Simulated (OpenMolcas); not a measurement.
# [C3HCuN3O]2− ([Cu(CN)3(OH)]2-): a chain of runs

Wanted: a series of 10 runs (ROHF/ANO-RCC-MB, CASSCF(9,5)/ANO-RCC-VDZ, CASPT2[IPEA 0](9,5)/ANO-RCC-VDZ, PC-NEVPT2(9,5)/ANO-RCC-VDZ, MC-PDFT[ftLSDA](9,5)/ANO-RCC-VDZ, SC-NEVPT2(9,5)/ANO-RCC-VDZ) of [C3HCuN3O]2− ([Cu(CN)3(OH)]2-). 

The results are computed with OpenMolcas 26.06.

## 1. The system as given

The species is [C3HCuN3O]2− (9 atoms), meant as a doublet with charge -2. SMILES: `N#[C][Cu-2]([OH])([C]#N)[C]#N`. The shape comes from GFN1-xTB, which is rough for such elements, and wasn't checked as a minimum. This is one conformer, not always the lowest.

Bond lengths: Cu1–C2 2.005 Å, C2–N3 1.161 Å, Cu1–C4 1.990 Å, C4–N5 1.160 Å, Cu1–C6 2.007 Å, C6–N7 1.161 Å, Cu1–O8 2.045 Å, O8–H9 0.949 Å. Angles: Cu1–C2–N3 174.7°, C2–Cu1–C4 100.1°, C2–Cu1–C6 132.0°, C2–Cu1–O8 106.1°, C4–Cu1–C6 97.7°, C4–Cu1–O8 124.5°, C6–Cu1–O8 99.6°, Cu1–C4–N5 177.7°, Cu1–C6–N7 176.1°, Cu1–O8–H9 129.0°.

## 2. The energy at ROHF/ANO-RCC-MB (DKH2) (run 1)

The input, step1.inp:

```
&gateway
basisset
Cu.ANO-RCC-MB....
Cu1 -0.029930 -0.093090 -0.005040 angstrom
End of Basis
basisset
C.ANO-RCC-MB....
C2 1.821730 -0.234830 0.750260 angstrom
C4 -0.033980 1.818430 -0.559350 angstrom
C6 -1.840220 -0.124520 0.861390 angstrom
End of Basis
basisset
N.ANO-RCC-MB....
N3 2.873000 -0.228110 1.243400 angstrom
N5 -0.079700 2.936830 -0.863390 angstrom
N7 -2.868340 -0.075040 1.398730 angstrom
End of Basis
basisset
O.ANO-RCC-MB....
O8 -0.239780 -1.670950 -1.289210 angstrom
End of Basis
basisset
H.ANO-RCC-MB....
H9 0.397220 -2.328740 -1.536780 angstrom
End of Basis
&seward
relativistic=R02E00
&scf
uhf
charge=-2
spin=2
prorbitals=1
&rasscf
fileorb=$Project.UnaOrb
spin=2
nactel=1 0 0
inactive=39
ras2=1
outorbitals=Canonical
orblisting=NoCore
```

The run is started by

```sh
$ export MOLCAS_MEM=1860
$ pymolcas step1.inp > step1.log
```

What it wrote:

```text
--- Start Module: gateway ---
[...]
--- Stop Module: gateway /rc=_RC_ALL_IS_WELL_ ---
[...]
      Basis functions           54
[...]
--- Start Module: scf ---
[...]
       Convergence after  34 Iterations
[...]
::    Total SCF energy                              -2005.2917789299
[...]
      Total spin, S                                     0.5018181730
[...]
--- Stop Module: scf /rc=_RC_ALL_IS_WELL_ ---
[...]
--- Start Module: rasscf ---
[...]
      Number of active orbitals                  1
[...]
      Spin quantum number                      0.5
[...]
      Active orbitals                            1
[...]
      Number of CSFs                             1
[...]
      Number of root(s) required                 1
[...]
      Convergence after 11 iterations
[...]
      printout of CI-coefficients larger than  0.05 for root  1
      energy=   -2005.291324
      conf/sym  1     Coeff  Weight
             1  u   1.00000 1.00000
      Natural orbitals and occupation numbers for root  1
      sym 1:   1.000000
      ************************************************************************************************************************
      *                                                    Final results                                                     *
[...]
::    RASSCF root number  1 Total energy:  -2005.29132449
[...]
      Total electronic charge=   79.000000
      Total            charge=   -2.000000
[...]
      Dipole Moment (debye):
      Origin of the operator (angstrom)=   -0.0443    0.1232    0.0953
                   X=  1.0983E+00               Y= -1.1404E+00               Z=  7.1584E-02           Total=  1.5849E+00
      Center of Charge (angstrom)
[...]
--- Stop Module: rasscf /rc=_RC_ALL_IS_WELL_ ---
[...]
```

Run time: 15 s. Hardware: 1 thread of Arm Neoverse V1, shared host; peak memory 0.42 GiB.

## 3. The vertical excitations at CASSCF(9,5)/ANO-RCC-VDZ (DKH2, RICD fitting, 5 states averaged) (run 2)

The input, step2.input:

```
&GATEWAY
  BasisSet
  Cu.ANO-RCC-MB....
  Cu1 -0.029930 -0.093090 -0.005040 angstrom
  End of Basis
  BasisSet
  C.ANO-RCC-MB....
  C2 1.821730 -0.234830 0.750260 angstrom
  C4 -0.033980 1.818430 -0.559350 angstrom
  C6 -1.840220 -0.124520 0.861390 angstrom
  End of Basis
  BasisSet
  N.ANO-RCC-MB....
  N3 2.873000 -0.228110 1.243400 angstrom
  N5 -0.079700 2.936830 -0.863390 angstrom
  N7 -2.868340 -0.075040 1.398730 angstrom
  End of Basis
  BasisSet
  O.ANO-RCC-MB....
  O8 -0.239780 -1.670950 -1.289210 angstrom
  End of Basis
  BasisSet
  H.ANO-RCC-MB....
  H9 0.397220 -2.328740 -1.536780 angstrom
  End of Basis

&SEWARD
  Relativistic=R02E00

&RASSCF
  FileOrb=$CurrDir/step1.RasOrb
  Alter=4
  1 21 36
  1 22 37
  1 23 38
  1 24 39
  Spin=2
  Nactel=9 0 0
  Inactive=35
  Ras2=5
  CIRoot=5 5 1
  OrbListing=Nothing
>>> COPY $Project.RunFile RUNFIL1
>>> COPY $Project.RasOrb INPORB

&GATEWAY
  BasisSet
  Cu.ANO-RCC-VDZ....
  Cu1 -0.029930 -0.093090 -0.005040 angstrom
  End of Basis
  BasisSet
  C.ANO-RCC-VDZ....
  C2 1.821730 -0.234830 0.750260 angstrom
  C4 -0.033980 1.818430 -0.559350 angstrom
  C6 -1.840220 -0.124520 0.861390 angstrom
  End of Basis
  BasisSet
  N.ANO-RCC-VDZ....
  N3 2.873000 -0.228110 1.243400 angstrom
  N5 -0.079700 2.936830 -0.863390 angstrom
  N7 -2.868340 -0.075040 1.398730 angstrom
  End of Basis
  BasisSet
  O.ANO-RCC-VDZ....
  O8 -0.239780 -1.670950 -1.289210 angstrom
  End of Basis
  BasisSet
  H.ANO-RCC-VDZ....
  H9 0.397220 -2.328740 -1.536780 angstrom
  End of Basis
  RICD

&SEWARD
  Relativistic=R02E00
>>> COPY $Project.RunFile RUNFIL2

&EXPBAS

&RASSCF
  FileOrb=$Project.ExpOrb
  Spin=2
  Nactel=9 0 0
  Inactive=35
  Ras2=5
  CIRoot=5 5 1
  OrbListing=NoCore
```

The run is started by

```sh
$ export MOLCAS_MEM=1860
$ pymolcas step2.input > step2.log
```

What it wrote:

```text
--- Start Module: gateway ---
[...]
--- Stop Module: gateway /rc=_RC_ALL_IS_WELL_ ---
[...]
      Basis functions           54
[...]
      Number of active orbitals                  5
[...]
      Spin quantum number                      0.5
[...]
      Active orbitals                            5
[...]
      Number of CSFs                             5
[...]
      Number of root(s) required                 5
[...]
      Convergence after 17 iterations
[...]
      printout of CI-coefficients larger than  0.05 for root  1
      energy=   -2005.290528
      conf/sym  11111     Coeff  Weight
             1  2222u  -0.96155 0.92459
             2  222u2  -0.12928 0.01671
             5  u2222   0.23819 0.05673
[...]
      Natural orbitals and occupation numbers for root  1
      sym 1:   2.000000   2.000000   2.000000   2.000000   1.000000
      Natural orbitals and occupation numbers for root  2
      sym 1:   2.000000   2.000000   1.000000   2.000000   2.000000
      Natural orbitals and occupation numbers for root  3
      sym 1:   2.000000   1.000000   2.000000   2.000000   2.000000
[...]
::    RASSCF root number  1 Total energy:  -2005.29052796
::    RASSCF root number  2 Total energy:  -2005.26427469
[...]
      Basis functions           92
[...]
--- Start Module: expbas ---
[...]
      Convergence after 18 iterations
[...]
      Natural orbitals and occupation numbers for root  2
      sym 1:   2.000000   2.000000   1.000000   2.000000   2.000000
      Natural orbitals and occupation numbers for root  3
      sym 1:   2.000000   1.000000   2.000000   2.000000   2.000000
      Natural orbitals and occupation numbers for root  4
      sym 1:   1.000000   2.000000   2.000000   2.000000   2.000000
      Natural orbitals and occupation numbers for root  5
      sym 1:   1.000000   2.000000   2.000000   2.000000   2.000000
      ************************************************************************************************************************
      *                                                    Final results                                                     *
[...]
::    RASSCF root number  2 Total energy:  -2005.66101190
::    RASSCF root number  3 Total energy:  -2005.65973696
::    RASSCF root number  4 Total energy:  -2005.65175804
::    RASSCF root number  5 Total energy:  -2005.64891094
[...]
      Total electronic charge=   79.000000
      Total            charge=   -2.000000
[...]
      Dipole Moment (debye):
      Origin of the operator (angstrom)=   -0.0443    0.1232    0.0953
                   X=  1.7826E+00               Y= -2.0304E+00               Z= -1.8938E-01           Total=  2.7086E+00
      Center of Charge (angstrom)
[...]
```

It took 26 s on 1 thread of Arm Neoverse V1, shared host; peak memory 0.42 GiB.

The roots found:

```
excited state  energy (eV)
            1        0.576
            2        0.610
            3        0.827
            4        0.905
```

Runs 3 to 6 aren't shown in full; the table further down has their settings and results.

## 4. A single-point energy at CASPT2[IPEA 0](9,5)/ANO-RCC-VDZ (DKH2, RICD fitting, ipea shift 0 Eh, pt2 variant SS) (run 7)

The input, step7.inp:

```
&GATEWAY
 BasisSet
 Cu.ANO-RCC-VDZ....
 Cu1 -0.029930 -0.093090 -0.005040 angstrom
 End of Basis
 BasisSet
 C.ANO-RCC-VDZ....
 C2 1.821730 -0.234830 0.750260 angstrom
 C4 -0.033980 1.818430 -0.559350 angstrom
 C6 -1.840220 -0.124520 0.861390 angstrom
 End of Basis
 BasisSet
 N.ANO-RCC-VDZ....
 N3 2.873000 -0.228110 1.243400 angstrom
 N5 -0.079700 2.936830 -0.863390 angstrom
 N7 -2.868340 -0.075040 1.398730 angstrom
 End of Basis
 BasisSet
 O.ANO-RCC-VDZ....
 O8 -0.239780 -1.670950 -1.289210 angstrom
 End of Basis
 BasisSet
 H.ANO-RCC-VDZ....
 H9 0.397220 -2.328740 -1.536780 angstrom
 End of Basis
 RICD

&SEWARD
 Relativistic=R02E00

&RASSCF
 FileOrb=$CurrDir/step2.RasOrb
 Spin=2
 Nactel=9 0 0
 Inactive=35
 Ras2=5
 OrbListing=NoCore

&CASPT2
 IPEA=0
 Imaginary=0.2
```

The run is started by

```sh
$ export MOLCAS_MEM=1860
$ pymolcas step7.inp > step7.log
```

What it wrote:

```text
--- Start Module: gateway ---
[...]
--- Stop Module: gateway /rc=_RC_ALL_IS_WELL_ ---
[...]
      Basis functions           92
[...]
--- Start Module: rasscf ---
[...]
      Number of active orbitals                  5
[...]
      Spin quantum number                      0.5
[...]
      Active orbitals                            5
[...]
      Number of CSFs                             5
[...]
      Number of root(s) required                 1
[...]
      Convergence after 11 iterations
[...]
      printout of CI-coefficients larger than  0.05 for root  1
      energy=   -2005.684043
      conf/sym  11111     Coeff  Weight
             1  2222u   1.00000 1.00000
      Natural orbitals and occupation numbers for root  1
      sym 1:   2.000000   2.000000   2.000000   2.000000   1.000000
      ************************************************************************************************************************
      *                                                    Final results                                                     *
[...]
::    RASSCF root number  1 Total energy:  -2005.68404283
[...]
      Total electronic charge=   79.000000
      Total            charge=   -2.000000
[...]
      Dipole Moment (debye):
      Origin of the operator (angstrom)=   -0.0443    0.1232    0.0953
                   X=  1.7811E+00               Y= -2.0455E+00               Z= -2.6443E-01           Total=  2.7252E+00
      Center of Charge (angstrom)
[...]
--- Stop Module: rasscf /rc=_RC_ALL_IS_WELL_ ---
[...]
--- Start Module: caspt2 ---
[...]
      E2 (Variational):          -1.1638556024
      Total energy:           -2006.8478984357
[...]
      Reference weight:           0.71081
[...]
::    CASPT2 Root  1     Total energy:  -2006.84789844
[...]
--- Stop Module: caspt2 /rc=_RC_ALL_IS_WELL_ ---
[...]
```

Run time: 11 s. Hardware: 1 thread of Arm Neoverse V1, shared host; peak memory 0.16 GiB.

Runs 8 to 9 aren't shown in full; the table further down has their settings and results.

## 5. The excited states at CASPT2[IPEA 0](9,5)/ANO-RCC-VDZ (DKH2, RICD fitting, ipea shift 0 Eh, pt2 variant XMS, real shift 0.1 Eh, 3 states averaged) (run 10)

The input, step10.inp:

```
>>> EXPORT MOLCAS_PRINT=2

&GATEWAY
  BasisSet
  Cu.ANO-RCC-VDZ....
  Cu1 -0.029930 -0.093090 -0.005040 angstrom
  End of Basis
  BasisSet
  C.ANO-RCC-VDZ....
  C2 1.821730 -0.234830 0.750260 angstrom
  C4 -0.033980 1.818430 -0.559350 angstrom
  C6 -1.840220 -0.124520 0.861390 angstrom
  End of Basis
  BasisSet
  N.ANO-RCC-VDZ....
  N3 2.873000 -0.228110 1.243400 angstrom
  N5 -0.079700 2.936830 -0.863390 angstrom
  N7 -2.868340 -0.075040 1.398730 angstrom
  End of Basis
  BasisSet
  O.ANO-RCC-VDZ....
  O8 -0.239780 -1.670950 -1.289210 angstrom
  End of Basis
  BasisSet
  H.ANO-RCC-VDZ....
  H9 0.397220 -2.328740 -1.536780 angstrom
  End of Basis
  RICD

&SEWARD
  Relativistic=R02E00

&RASSCF
  FileOrb=$CurrDir/step2.RasOrb
  Spin=2
  Nactel=9 0 0
  Inactive=35
  Ras2=5
  CIRoot=3 3 1
  OrbListing=NoCore

&CASPT2
  XMultistate=all
  IPEA=0
  Shift=0.1
```

The run is started by

```sh
$ export MOLCAS_MEM=1860
$ pymolcas step10.inp > step10.log
```

What it wrote:

```text
--- Start Module: gateway ---
[...]
--- Stop Module: gateway /rc=_RC_ALL_IS_WELL_ ---
[...]
      Basis functions           92
[...]
--- Start Module: rasscf ---
[...]
      Number of active orbitals                  5
[...]
      Spin quantum number                      0.5
[...]
      Active orbitals                            5
[...]
      Number of CSFs                             5
[...]
      Number of root(s) required                 3
[...]
      Convergence after 12 iterations
[...]
      printout of CI-coefficients larger than  0.05 for root  1
      energy=   -2005.682274
      conf/sym  11111     Coeff  Weight
             1  2222u   0.71583 0.51242
             4  2u222  -0.69796 0.48715
[...]
      Natural orbitals and occupation numbers for root  1
      sym 1:   2.000000   2.000000   2.000000   2.000000   1.000000
      Natural orbitals and occupation numbers for root  2
      sym 1:   2.000000   2.000000   1.000000   2.000000   2.000000
      Natural orbitals and occupation numbers for root  3
      sym 1:   2.000000   2.000000   1.000000   2.000000   2.000000
      ************************************************************************************************************************
      *                                                    Final results                                                     *
[...]
::    RASSCF root number  1 Total energy:  -2005.68227382
::    RASSCF root number  2 Total energy:  -2005.66114085
::    RASSCF root number  3 Total energy:  -2005.65982963
[...]
      Total electronic charge=   79.000000
      Total            charge=   -2.000000
[...]
      Dipole Moment (debye):
      Origin of the operator (angstrom)=   -0.0443    0.1232    0.0953
                   X=  1.8162E+00               Y= -2.1083E+00               Z= -3.1639E-01           Total=  2.8007E+00
      Center of Charge (angstrom)
[...]
--- Stop Module: rasscf /rc=_RC_ALL_IS_WELL_ ---
[...]
--- Start Module: caspt2 ---
[...]
      Reference weight:           0.71582
[...]
::    XMS-CASPT2 Root  1     Total energy:  -2006.85381726
::    XMS-CASPT2 Root  2     Total energy:  -2006.82420135
::    XMS-CASPT2 Root  3     Total energy:  -2006.81946630
[...]
--- Stop Module: caspt2 /rc=_RC_ALL_IS_WELL_ ---
[...]
```

Wall time 18 s (1 thread of Arm Neoverse V1, shared host); peak memory 0.16 GiB.

The roots found:

```
excited state  energy (eV)
            1        0.806
            2        0.935
```

## 6. The series

```
run                                                                                                                          level  integral approximation       task   energy (Eh)  wall time
  1                                                                                                         ROHF/ANO-RCC-MB (DKH2)                    none     energy  -2005.291324       15 s
  2                                                                CASSCF(9,5)/ANO-RCC-VDZ (DKH2, RICD fitting, 5 states averaged)                    RICD    excited  -2005.682162       26 s
  3                                              CASSCF(9,5)/ANO-RCC-VDZ (DKH2, RICD fitting, multiplet size 2, 5 states averaged)                    RICD  magnetism  -2005.682162      9.6 s
  4     CASPT2[IPEA 0](9,5)/ANO-RCC-VDZ (DKH2, RICD fitting, ipea shift 0 Eh, multiplet size 2, pt2 variant SS, 5 states averaged)                    RICD  magnetism  -2006.847426       19 s
  5                                   PC-NEVPT2(9,5)/ANO-RCC-VDZ (DKH2, RICD fitting, pt2 variant QD-PC-NEVPT2, 5 states averaged)                    RICD    excited  -2006.808622       14 s
  6                                                       MC-PDFT[ftLSDA](9,5)/ANO-RCC-VDZ (DKH2, RICD fitting, 5 states averaged)                    RICD    excited  -2005.400190       13 s
  7                                          CASPT2[IPEA 0](9,5)/ANO-RCC-VDZ (DKH2, RICD fitting, ipea shift 0 Eh, pt2 variant SS)                    RICD     energy  -2006.847898       11 s
  8                                                         SC-NEVPT2(9,5)/ANO-RCC-VDZ (DKH2, RICD fitting, pt2 variant SC-NEVPT2)                    RICD     energy  -2006.809041      9.6 s
  9  CASPT2[IPEA 0](9,5)/ANO-RCC-VDZ (DKH2, RICD fitting, casscf solver Home, ipea shift 0 Eh, pt2 variant XMS, 5 states averaged)                    RICD    excited  -2006.854967       18 s
 10   CASPT2[IPEA 0](9,5)/ANO-RCC-VDZ (DKH2, RICD fitting, ipea shift 0 Eh, pt2 variant XMS, real shift 0.1 Eh, 3 states averaged)                    RICD    excited  -2006.853817       18 s
```

## 7. Outcome

```
                                                                                  quantity           value
                  run 10, CASPT2[IPEA 0](9,5)/ANO-RCC-VDZ: energy of the lowest of 3 roots  -2006.85382 Eh
run 10, CASPT2[IPEA 0](9,5)/ANO-RCC-VDZ: lowest excitation energy within this active space         0.81 eV
```

In run 1 the basis is minimal, so the values are rough. All runs together took 2.5 min, the longest 26 s.

A small anion of this charge may not be bound in the gas phase; the finite basis can hold electrons that would leave.
